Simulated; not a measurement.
# PtI3: a trial structure relaxed, part 2 of 3

Aim: relax PtI3 from this start, AlF3 type (R-3c, No. 167), and see where it ends.

DFT PBE, scalar-relativistic, plane waves, PAW. Earlier steps stand in the parts before.

### Step 3. Coarse relaxation

input.yaml reads:

```yaml
crystal:
  lattice:
    - [3.6945888181, 2.1330718486, 6.217563783]
    - [-3.6945888181, 2.1330718486, 6.217563783]
    - [0.0, -4.2661436973, 6.217563783]
  atoms:
    - { symbol: Pt, position: [0.5, 0.5, 0.5] }
    - { symbol: Pt, position: [0.0, 0.0, 0.0] }
    - { symbol: I, position: [0.1775, 0.3225, 0.75] }
    - { symbol: I, position: [0.75, 0.1775, 0.3225] }
    - { symbol: I, position: [0.3225, 0.75, 0.1775] }
    - { symbol: I, position: [0.8225, 0.6775, 0.25] }
    - { symbol: I, position: [0.25, 0.8225, 0.6775] }
    - { symbol: I, position: [0.6775, 0.25, 0.8225] }
basis:
  ecutwfc: 420
kpoints:
  mp_grid: { grid: [3, 3, 3] }
hamiltonian:
  xc: pbe
scf:
  occupations: { method: gaussian, width: 0.1 }
  lower_state_search: "off"
output:
  forces: true
  stress: true
  eigenvalues: true
relax:
  adjacent_minimum: "off"
  f_tol: 0.04
  max_steps: 70
  cell: { stress_tol: 0.4 }
```

Started as:

```
$ dft run input.yaml --threads 1 --pin off --max-ram 2560MiB --backend cpu --events-out ev --progress --plain --runs-dir out
```

Standard output:

```text
Warning: RAYON_NUM_THREADS=1 ignored (pool sized by the plan → 1); use --threads N
Engine: dft, x86_64-unknown-linux-gnu
Pseudopotentials: kind: paw
Pseudopotential: Pt, paw, valence charge 18, recommended cutoff 420 eV (normal), Pt.paw
Pseudopotential: I, paw, valence charge 17, recommended cutoff 420 eV (normal), I.paw
Functional definition: PBE
  parameter kappa = 0.804
  parameter beta = 0.06672455060314922
  exchange = pbe_x(kappa = kappa, mu = beta*pi^2/3)
  correlation = pbe_c(beta = beta)
Crystal: 8 atoms, lattice volume = 293.997 Å³
Basis set: ecut = 420 eV, 5775 PW (Γ), exchange–correlation on 108×108×108 points (8 copies of the dense FFT grid, shifted against one another)
Bands: 83, of which v1, the nominal top of the filled ones, is band 69 counted from 1 (68 counted from 0)
Symmetry: 12 space group operations
Space group: R-3c (ITA 167), of the structure as read, at distance tolerance 6.6e-5 Å
k-points: 6 of 27
Non-local potential: Pt, projectors of the file, l = 0: 3, l = 1: 2, l = 2: 2, l = 3: 1
Non-local potential: I, projectors of the file, l = 0: 2, l = 1: 2, l = 2: 2, l = 3: 2
PAW form: soft (Blöchl's): semilocal exchange-correlation on the pseudo side does not see the compensation charge
PAW one-centre angular grid: Pt, 590 points (default); XC on 64 Gauss nodes
PAW one-centre angular grid: I, 590 points (default); XC on 64 Gauss nodes
Initial density: superposition of atomic densities (neutral atoms: chi_scale 0, normalization atom), corrected by the library's trained network
Initial wavefunctions: pseudopotential atomic-orbital guess
Functional: x = pbe(κ = 0.804, μ = 0.2195149727645171), c = pbe(β = 0.06672455060314922)
SCF iter   1: F=—  HF=-70122.886433 eV  |F-HF|=—  |Δ(HF+E_count)|=         —  Δρ=9.10e-3  dr2=4.12e-1  ethr=1.77e-3  ⟨swp⟩=8.2  Hψ=2152  notcnv=0  defer=9
preconditioner: auto → LDOS  [metal: Δε(μ)=0.055 eV  Ē_g=9.762 eV  σ=0.100 eV  W_gap=0.30  n_scr=64 (ndim 8)  ℏωp=17.1 eV  f_vac=0.201  D(μ)=6.19/eV (n_scr^D=32)  β→1.0]
SCF iter   2: F=—  HF=-70122.819853 eV  |F-HF|=—  |Δ(HF+E_count)|=   6.66e-2  Δρ=3.71e-3  dr2=4.17e-2  ethr=2.98e-4  ⟨swp⟩=2.2  Hψ=803  notcnv=0  defer=44
SCF iter   3: F=—  HF=-70122.819996 eV  |F-HF|=—  |Δ(HF+E_count)|=   1.43e-4  Δρ=2.11e-3  dr2=1.63e-2  ethr=3.02e-5  ⟨swp⟩=2.0  Hψ=858  notcnv=0  defer=44
SCF iter   4: F=—  HF=-70122.816014 eV  |F-HF|=—  |Δ(HF+E_count)|=   3.98e-3  Δρ=6.00e-4  dr2=1.09e-3  ethr=1.18e-5  ⟨swp⟩=2.0  Hψ=821  notcnv=0  defer=44
SCF iter   5: F=—  HF=-70122.815927 eV  |F-HF|=—  |Δ(HF+E_count)|=   8.73e-5  Δρ=1.08e-4  dr2=2.94e-5  ethr=7.89e-7  ⟨swp⟩=2.0  Hψ=821  notcnv=0  defer=44
SCF iter   6: F=—  HF=-70122.815845 eV  |F-HF|=—  |Δ(HF+E_count)|=   8.22e-5  Δρ=1.85e-5  dr2=6.14e-7  ethr=2.13e-8  ⟨swp⟩=2.0  Hψ=602  notcnv=0  defer=44
SCF iter   7: F=-70122.815846 eV  HF=-70122.815846 eV  |F-HF|=3.26e-8  |Δ(HF+E_count)|=   1.12e-6  Δρ=3.54e-6  dr2=2.08e-8  ethr=7.25e-11  ⟨swp⟩=15.2  Hψ=2673  notcnv=0
SCF 1 converged in 7 iterations: F = -70122.815846 eV  dr2 = 2.08e-8
relax step   1: F+E_penalty+E_count = -70122.81584576 eV  Δ(F+E_penalty+E_count) = +0.000e0 eV  max|allowed force component| = 5.709e-1 eV/Å  Δτ_max = 0.0000 Å  P = +3.594 GPa  Ω = 293.997 Å³  (7 SCF iters, dr2 threshold 1.00e-7 eV, accepted)
Crystal: 8 atoms, lattice volume = 315.996 Å³
Basis set: ecut = 420 eV, 6147 PW (Γ), exchange–correlation on 108×108×108 points (8 copies of the dense FFT grid, shifted against one another)
Initial density: handed on by an earlier stage of this run
Initial wavefunctions: those handed on with the density
iter 1 solved again at ethr=9.75e-5 eV; its pass at ethr=3.10e-3 eV (dr2=1.35e-1 eV) is discarded
SCF iter   1: F=—  HF=-70123.359177 eV  |F-HF|=—  |Δ(HF+E_count)|=         —  Δρ=8.46e-3  dr2=1.38e-1  ethr=9.75e-5  ⟨swp⟩=3.0  Hψ=2629  notcnv=0
preconditioner: auto → LDOS  [metal: Δε(μ)=0.060 eV  Ē_g=9.329 eV  σ=0.100 eV  W_gap=0.33  n_scr=64 (ndim 8)  ℏωp=16.4 eV  f_vac=0.201  D(μ)=9.13/eV (n_scr^D=58)  β→1.0]
SCF iter   2: F=—  HF=-70123.355510 eV  |F-HF|=—  |Δ(HF+E_count)|=   3.67e-3  Δρ=5.72e-3  dr2=8.86e-2  ethr=9.75e-5  ⟨swp⟩=3.0  Hψ=982  notcnv=0
SCF iter   3: F=—  HF=-70123.323419 eV  |F-HF|=—  |Δ(HF+E_count)|=   3.21e-2  Δρ=9.11e-4  dr2=2.62e-3  ethr=6.42e-5  ⟨swp⟩=2.0  Hψ=939  notcnv=0
SCF iter   4: F=—  HF=-70123.323350 eV  |F-HF|=—  |Δ(HF+E_count)|=   6.93e-5  Δρ=2.67e-4  dr2=3.87e-4  ethr=1.90e-6  ⟨swp⟩=2.0  Hψ=858  notcnv=0
SCF iter   5: F=—  HF=-70123.323267 eV  |F-HF|=—  |Δ(HF+E_count)|=   8.29e-5  Δρ=1.34e-4  dr2=8.53e-5  ethr=2.80e-7  ⟨swp⟩=1.3  Hψ=500  notcnv=0
SCF iter   6: F=—  HF=-70123.323260 eV  |F-HF|=—  |Δ(HF+E_count)|=   7.40e-6  Δρ=3.42e-5  dr2=4.41e-6  ethr=6.18e-8  ⟨swp⟩=2.0  Hψ=601  notcnv=0
SCF iter   7: F=-70123.323260 eV  HF=-70123.323260 eV  |F-HF|=5.24e-8  |Δ(HF+E_count)|=   7.60e-7  Δρ=6.83e-6  dr2=1.46e-7  ethr=5.80e-10  ⟨swp⟩=8.8  Hψ=2277  notcnv=0
SCF 2 converged in 7 iterations: F = -70123.323260 eV  dr2 = 1.46e-7
relax step   2: F+E_penalty+E_count = -70123.32326040 eV  Δ(F+E_penalty+E_count) = -5.074e-1 eV  max|allowed force component| = 9.267e-2 eV/Å  Δτ_max = 0.1949 Å  P = -1.729 GPa  Ω = 315.996 Å³  energy of the carried Pulay correction = -3.029e-3 eV  (7 SCF iters, dr2 threshold 8.00e-7 eV, accepted)
Crystal: 8 atoms, lattice volume = 292.509 Å³
Basis set: ecut = 420 eV, 5781 PW (Γ), exchange–correlation on 108×108×108 points (8 copies of the dense FFT grid, shifted against one another)
iter 1 solved again at ethr=1.33e-4 eV; its pass at ethr=3.10e-3 eV (dr2=1.84e-1 eV) is discarded
SCF iter   1: F=—  HF=-70123.642942 eV  |F-HF|=—  |Δ(HF+E_count)|=         —  Δρ=9.58e-3  dr2=1.77e-1  ethr=1.33e-4  ⟨swp⟩=3.2  Hψ=2454  notcnv=0
preconditioner: auto → LDOS  [metal: Δε(μ)=0.004 eV  Ē_g=9.431 eV  σ=0.100 eV  W_gap=0.02  n_scr=64 (ndim 8)  ℏωp=17.1 eV  f_vac=0.143  D(μ)=9.84/eV (n_scr^D=64)  β→1.0]
SCF iter   2: F=—  HF=-70123.630937 eV  |F-HF|=—  |Δ(HF+E_count)|=   1.20e-2  Δρ=5.98e-3  dr2=8.80e-2  ethr=1.28e-4  ⟨swp⟩=3.0  Hψ=992  notcnv=0
SCF iter   3: F=—  HF=-70123.601515 eV  |F-HF|=—  |Δ(HF+E_count)|=   2.94e-2  Δρ=1.45e-3  dr2=9.41e-3  ethr=6.37e-5  ⟨swp⟩=2.0  Hψ=943  notcnv=0
SCF iter   4: F=—  HF=-70123.600438 eV  |F-HF|=—  |Δ(HF+E_count)|=   1.08e-3  Δρ=6.18e-4  dr2=2.15e-3  ethr=6.82e-6  ⟨swp⟩=2.0  Hψ=867  notcnv=0
SCF iter   5: F=—  HF=-70123.600244 eV  |F-HF|=—  |Δ(HF+E_count)|=   1.94e-4  Δρ=2.74e-4  dr2=3.20e-4  ethr=1.56e-6  ⟨swp⟩=1.0  Hψ=498  notcnv=0
SCF iter   6: F=—  HF=-70123.600118 eV  |F-HF|=—  |Δ(HF+E_count)|=   1.26e-4  Δρ=5.93e-5  dr2=1.05e-5  ethr=2.32e-7  ⟨swp⟩=2.0  Hψ=617  notcnv=0
SCF iter   7: F=-70123.600120 eV  HF=-70123.600120 eV  |F-HF|=8.57e-8  |Δ(HF+E_count)|=   1.88e-6  Δρ=1.50e-5  dr2=5.78e-7  ethr=5.80e-10  ⟨swp⟩=6.5  Hψ=2588  notcnv=0
SCF 3 converged in 7 iterations: F = -70123.600120 eV  dr2 = 5.78e-7
relax step   3: F+E_penalty+E_count = -70123.60011981 eV  Δ(F+E_penalty+E_count) = -2.769e-1 eV  max|allowed force component| = 2.048e-2 eV/Å  Δτ_max = 0.1993 Å  P = -1.253 GPa  Ω = 292.509 Å³  energy of the carried Pulay correction = +2.132e-4 eV  (7 SCF iters, dr2 threshold 8.00e-7 eV, accepted)
[... 12 lines left out ...]
relax step   4: F+E_penalty+E_count = -70123.67318996 eV  Δ(F+E_penalty+E_count) = -7.307e-2 eV  max|allowed force component| = 3.046e-2 eV/Å  Δτ_max = 0.1191 Å  P = +0.489 GPa  Ω = 270.696 Å³  energy of the carried Pulay correction = +3.466e-3 eV  (7 SCF iters, dr2 threshold 8.00e-7 eV, accepted)
[... 11 lines left out ...]
relax step   5: F+E_penalty+E_count = -70123.70850089 eV  Δ(F+E_penalty+E_count) = -3.531e-2 eV  max|allowed force component| = 3.230e-2 eV/Å  Δτ_max = 0.0259 Å  P = +0.113 GPa  Ω = 270.643 Å³  energy of the carried Pulay correction = +3.474e-3 eV  (6 SCF iters, dr2 threshold 8.00e-7 eV, accepted)
[... 13 lines left out ...]
relax step   6: F+E_penalty+E_count = -70123.72860098 eV  Δ(F+E_penalty+E_count) = -2.010e-2 eV  max|allowed force component| = 1.109e-2 eV/Å  Δτ_max = 0.1200 Å  P = -0.154 GPa  Ω = 261.649 Å³  energy of the carried Pulay correction = +4.890e-3 eV  (8 SCF iters, accepted)
[... 11 lines left out ...]
relax step   7: F+E_penalty+E_count = -70123.73372589 eV  Δ(F+E_penalty+E_count) = -5.125e-3 eV  max|allowed force component| = 8.869e-3 eV/Å  Δτ_max = 0.0140 Å  P = -0.019 GPa  Ω = 262.191 Å³  energy of the carried Pulay correction = +4.803e-3 eV  (6 SCF iters, dr2 threshold 4.63e-7 eV, accepted)
Initial wavefunctions: pseudopotential atomic-orbital guess (no wavefunctions were taken with the density)
iter 1 solved again at ethr=4.03e-7 eV; its pass at ethr=3.10e-3 eV (dr2=5.55e-4 eV) is discarded
SCF iter   1: F=—  HF=-70123.718424 eV  |F-HF|=—  |Δ(HF+E_count)|=         —  Δρ=4.41e-4  dr2=2.17e-5  ethr=4.03e-7  ⟨swp⟩=3.7  Hψ=3285  notcnv=0
preconditioner: auto → LDOS  [metal: Δε(μ)=0.107 eV  Ē_g=9.586 eV  σ=0.100 eV  W_gap=0.45  n_scr=58 (ndim 8)  ℏωp=18.1 eV  f_vac=0.053  D(μ)=5.15/eV (n_scr^D=26)  β→1.0]
SCF iter   2: F=—  HF=-70123.729278 eV  |F-HF|=—  |Δ(HF+E_count)|=   1.09e-2  Δρ=3.80e-5  dr2=3.42e-6  ethr=1.57e-8  ⟨swp⟩=2.3  Hψ=921  notcnv=0
SCF iter   3: F=—  HF=-70123.729150 eV  |F-HF|=—  |Δ(HF+E_count)|=   1.29e-4  Δρ=1.06e-5  dr2=2.37e-7  ethr=2.48e-9  ⟨swp⟩=2.0  Hψ=913  notcnv=0
SCF iter   4: F=—  HF=-70123.729152 eV  |F-HF|=—  |Δ(HF+E_count)|=   2.28e-6  Δρ=3.40e-6  dr2=3.10e-8  ethr=1.71e-10  ⟨swp⟩=2.0  Hψ=899  notcnv=0
SCF iter   5: F=—  HF=-70123.729152 eV  |F-HF|=—  |Δ(HF+E_count)|=   2.30e-8  Δρ=1.77e-6  dr2=8.02e-9  ethr=3.71e-12  ⟨swp⟩=8.5  Hψ=2187  notcnv=0
SCF iter   6: F=-70123.729152 eV  HF=-70123.729152 eV  |F-HF|=8.73e-11  |Δ(HF+E_count)|=   5.09e-9  Δρ=2.21e-7  dr2=1.21e-10  ethr=3.71e-12  ⟨swp⟩=4.3  Hψ=1541  notcnv=0
SCF 8 converged in 6 iterations: F = -70123.729152 eV  dr2 = 1.21e-10
relax step   8: F+E_penalty+E_count = -70123.72915214 eV  Δ(F+E_penalty+E_count) = +4.574e-3 eV  max|allowed force component| = 8.787e-3 eV/Å  Δτ_max = 0.0000 Å  P = -0.023 GPa  Ω = 262.191 Å³  stress off target by 3.31e-2 GPa  SCF on the basis re-selected at this cell (its energy is not comparable with the rows above)  (6 SCF iters)
basis re-selected at this cell: Δ(F+E_penalty+E_count) = +4.574e-3 eV, ΔP = -0.004 GPa vs the last step (what re-selecting the basis moved, of the pressure what is left beyond the Pulay correction that the steps carried, after the strain that the cell walked since its last selection, with what the two solves' SCF thresholds leave and, on support functions, any second-order correction that the steps lacked; it is no measure of the basis error at this ecutwfc). This SCF's stress stands 3.31e-2 GPa from its target on what of the cell is left free (relax.cell.stress_tol is 4.00e-1 GPa) and its largest allowed force component is 8.79e-3 eV/Å (relax.f_tol is 4.00e-2 eV/Å): within both
SCF converged after 6 iterations
Free energy (F): -70123.729152 eV
Harris-Foulkes:  -70123.729152 eV  (|F-HF|=8.73e-11)
Internal energy: -70123.703426 eV  (E = F + TS)
E sigma→0 (E₀):  -70123.716289 eV
Entropy (-TS):   -0.025726 eV (-3.216 meV/atom)
Fermi energy:    8.386425 eV
--- Per-component energies (eV) ---
  E_band       = -2863.334619
  E_kinetic    = 2404.956739
  E_local      = -16924.107406  (includes V_loc(G=0)·N_el)
  E_nonlocal   = -147.194362
  E_hartree    = 8121.051417
  E_xc         = -1288.364936
  E_vxc        = -1372.314594  (∫ρ·V_xc dr)
  E_paw        = -47800.463388  (= ΣΔE_a)
  E_vpaw       = -3066.778972  (= ΣTr[D̂ρ^β])
  E_aug_tail   = 0.000296  (compensation charges beyond the density's cutoff)
  E_ewald      = -14489.581786
  E_smearing   = -0.025726  (= −TS)
  E_closure    = -0.000000  (closes the sum)
  Σ components = -70123.729152   (vs F -70123.729152, Δ=0.00e0)
--- Forces (eV/Å), atoms counted from 1 ---
  atom   1  Pt    -0.00000000     0.00000000    -0.00000000
  atom   2  Pt    -0.00000000    -0.00000000     0.00000000
  atom   3  I      0.00878666     0.00000000     0.00000000
  atom   4  I     -0.00439333     0.00760947     0.00000000
  atom   5  I     -0.00439333    -0.00760947    -0.00000000
  atom   6  I     -0.00878666    -0.00000000    -0.00000000
  atom   7  I      0.00439333    -0.00760947    -0.00000000
  atom   8  I      0.00439333     0.00760947     0.00000000
  max |Σ_I F_I| component: 2.60e-18 eV/Å
--- Stress (GPa, compression-positive) ---
       -0.018072       0.000000      -0.000000
        0.000000      -0.018072       0.000000
       -0.000000       0.000000      -0.033061
  P = ⅓ Tr σ = -0.0231 GPa (-0.231 kbar)
--- Band table (eV; the first three rows and the last of 6) ---
  k-point 0: bands = ["-89.9626", "-89.9626", "-44.2082", "-44.2082", "-44.2078", "-44.2078", "-44.1807", "-44.1804", "-36.8088", "-36.8088", "-36.8087", "-36.8078", "-36.8078", "-36.8075", "-36.7853", "-36.7853", "-36.7847", "-36.7845", "-36.7842", "-36.7842", "-36.6724", "-36.6717", "-36.6716", "-36.6716", "-36.6711", "-36.6711", "-36.5402", "-36.5402", "-36.5400", "-36.5397", "-36.5397", "-36.5397", "-36.5244", "-36.5244", "-36.5242", "-36.5235", "-36.5233", "-36.5233", "-5.2003", "-4.1093", "-4.0379", "-4.0379", "-3.9358", "-3.9358", "2.0103", "3.3529", "3.3529", "3.9177", "3.9177", "3.9184", "4.2079", "4.2079", "4.9056", "4.9192", "5.2410", "5.4958", "5.4958", "5.6209", "5.6209", "5.7159", "6.8777", "6.9176", "6.9176", "7.0609", "7.0609", "7.8604", "7.8604", "7.9174", "8.3892", "8.3892", "9.9830", "9.9830", "10.5132", "13.1895", "13.6802", "13.6802", "14.0079", "14.3456", "14.5019", "15.6179", "15.6179", "16.2792", "16.2792"]
  k-point 1: bands = ["-89.9626", "-89.9626", "-44.2081", "-44.2081", "-44.2079", "-44.2079", "-44.1806", "-44.1805", "-36.8087", "-36.8085", "-36.8085", "-36.8081", "-36.8080", "-36.8078", "-36.7851", "-36.7850", "-36.7847", "-36.7847", "-36.7844", "-36.7843", "-36.6722", "-36.6718", "-36.6715", "-36.6715", "-36.6712", "-36.6712", "-36.5402", "-36.5402", "-36.5399", "-36.5398", "-36.5397", "-36.5397", "-36.5243", "-36.5242", "-36.5241", "-36.5236", "-36.5234", "-36.5234", "-4.9240", "-4.3142", "-4.0730", "-4.0615", "-4.0397", "-3.9824", "2.4593", "3.3571", "3.5477", "3.5816", "3.8249", "3.9935", "4.0124", "4.3663", "4.4502", "5.0289", "5.0472", "5.1197", "6.0585", "6.1633", "6.3211", "6.4295", "6.4970", "6.6854", "6.7870", "6.9432", "7.0444", "7.3698", "7.8283", "7.8788", "8.2818", "8.6463", "9.2713", "9.3989", "11.0747", "12.1629", "13.9044", "14.5269", "14.6804", "14.9120", "14.9324", "15.1884", "15.2986", "15.3807", "16.0776"]
  k-point 2: bands = ["-89.9626", "-89.9626", "-44.2082", "-44.2080", "-44.2080", "-44.2078", "-44.1806", "-44.1805", "-36.8089", "-36.8087", "-36.8085", "-36.8081", "-36.8078", "-36.8076", "-36.7852", "-36.7850", "-36.7848", "-36.7845", "-36.7845", "-36.7841", "-36.6721", "-36.6717", "-36.6716", "-36.6716", "-36.6713", "-36.6712", "-36.5401", "-36.5401", "-36.5400", "-36.5398", "-36.5398", "-36.5397", "-36.5242", "-36.5242", "-36.5240", "-36.5236", "-36.5235", "-36.5235", "-4.8733", "-4.2162", "-4.1608", "-4.0956", "-4.0792", "-4.0007", "2.3370", "3.0877", "3.3683", "3.6998", "4.1440", "4.2420", "4.3473", "4.8564", "4.8789", "4.9987", "5.0467", "5.4909", "5.5906", "5.6511", "5.9636", "5.9649", "6.2798", "6.4701", "6.6271", "7.0762", "7.3845", "7.4991", "7.5104", "7.9843", "8.0327", "8.6947", "8.7203", "9.9518", "11.4487", "12.7514", "13.8419", "14.5345", "14.5574", "14.6248", "14.9446", "15.1234", "15.3981", "15.5407", "15.9724"]
  k-point 5: bands = ["-89.9626", "-89.9626", "-44.2081", "-44.2081", "-44.2079", "-44.2079", "-44.1805", "-44.1805", "-36.8088", "-36.8086", "-36.8084", "-36.8082", "-36.8079", "-36.8078", "-36.7852", "-36.7849", "-36.7849", "-36.7845", "-36.7844", "-36.7842", "-36.6719", "-36.6719", "-36.6715", "-36.6714", "-36.6713", "-36.6713", "-36.5401", "-36.5400", "-36.5399", "-36.5399", "-36.5398", "-36.5398", "-36.5241", "-36.5240", "-36.5239", "-36.5238", "-36.5236", "-36.5236", "-4.6219", "-4.5381", "-4.2507", "-4.0912", "-4.0094", "-3.9523", "2.7753", "2.8179", "3.4650", "3.9593", "3.9898", "4.1286", "4.4186", "4.4403", "4.8535", "4.9857", "5.1071", "5.3355", "5.6648", "5.7630", "5.8159", "6.1641", "6.2810", "6.6241", "6.7835", "6.9169", "7.1931", "7.4534", "7.7630", "7.8907", "8.1452", "8.5816", "8.9817", "9.1920", "11.8665", "12.0252", "14.2307", "14.4173", "14.8171", "14.8821", "15.1563", "15.2984", "15.3899", "15.7094", "15.9084"]
--- Relaxed structure (7 steps of the walk, 7 accepted, 1 SCFs on fresh bases) ---
  F+E_penalty+E_count = -70123.72915214 eV   max|allowed force component| = 8.787e-3 eV/Å   (the final SCF, on the basis selected at the relaxed cell)
  cell:  # Å, volume = 262.1914 Å³
    - [3.431987687196669, 1.981459015041253, 6.425935354011196]
    - [-3.431987687196669, 1.981459015041253, 6.425935354011196]
    - [-7.155242860749098e-34, -3.962918030134182, 6.4259353539952615]
  atoms:
    - { symbol: Pt, position: [0.49999999999999994, 0.49999999999999994, 0.5] }
    - { symbol: Pt, position: [8.785893854932142e-19, 4.090585225470461e-19, -1.2876479080478729e-18] }
    - { symbol: I, position: [0.09018921615767123, 0.40981078384232866, 0.75] }
    - { symbol: I, position: [0.7499999999999998, 0.09018921615767128, 0.40981078384232855] }
    - { symbol: I, position: [0.4098107838423287, 0.7499999999999999, 0.09018921615767111] }
    - { symbol: I, position: [0.9098107838423286, 0.5901892161576712, 0.24999999999999983] }
    - { symbol: I, position: [0.25000000000000006, 0.9098107838423286, 0.5901892161576714] }
    - { symbol: I, position: [0.5901892161576712, 0.25, 0.9098107838423288] }
```

Wall time 89 s (1 thread of Intel Xeon Platinum 8375C at 2.90GHz (Ice Lake), shared host); peak memory 0.66 GiB.

Relaxation path:

```csv
step,energy from step 1 (eV/cell),largest force component (eV/Å),pressure (GPa),volume (Å³)
1,0.0000,0.5709,3.59,294.00
2,-0.5074,0.0927,-1.73,316.00
3,-0.7843,0.0205,-1.25,292.51
4,-0.8573,0.0305,0.49,270.70
5,-0.8927,0.0323,0.11,270.64
6,-0.9128,0.0111,-0.15,261.65
7,-0.9179,0.0089,-0.02,262.19
8,-0.9133,0.0088,-0.02,262.19
```

Step 1 is the start. Step 8 repeats the geometry before it on a plane-wave basis chosen anew for that cell, so its energy need not be comparable with the rows above.

Lengths and angles in the start's conventional setting:

|  | before | after | change |
| --- | --- | --- | --- |
| a (Å) | 7.389 | 6.864 | -7.1 % |
| b (Å) | 7.389 | 6.864 | -7.1 % |
| c (Å) | 18.653 | 19.278 | +3.4 % |
| volume (Å³/atom) | 36.75 | 32.77 | -10.8 % |
| shortest distance (Å) | 2.693 | 2.777 | +3.1 % |
| space group (0.01 Å) | R-3c | R-3c | same |

Forces and stress were held to the start's 12 operations: a distortion of lower symmetry was not tested.

(Continued in part 3 of 3.)
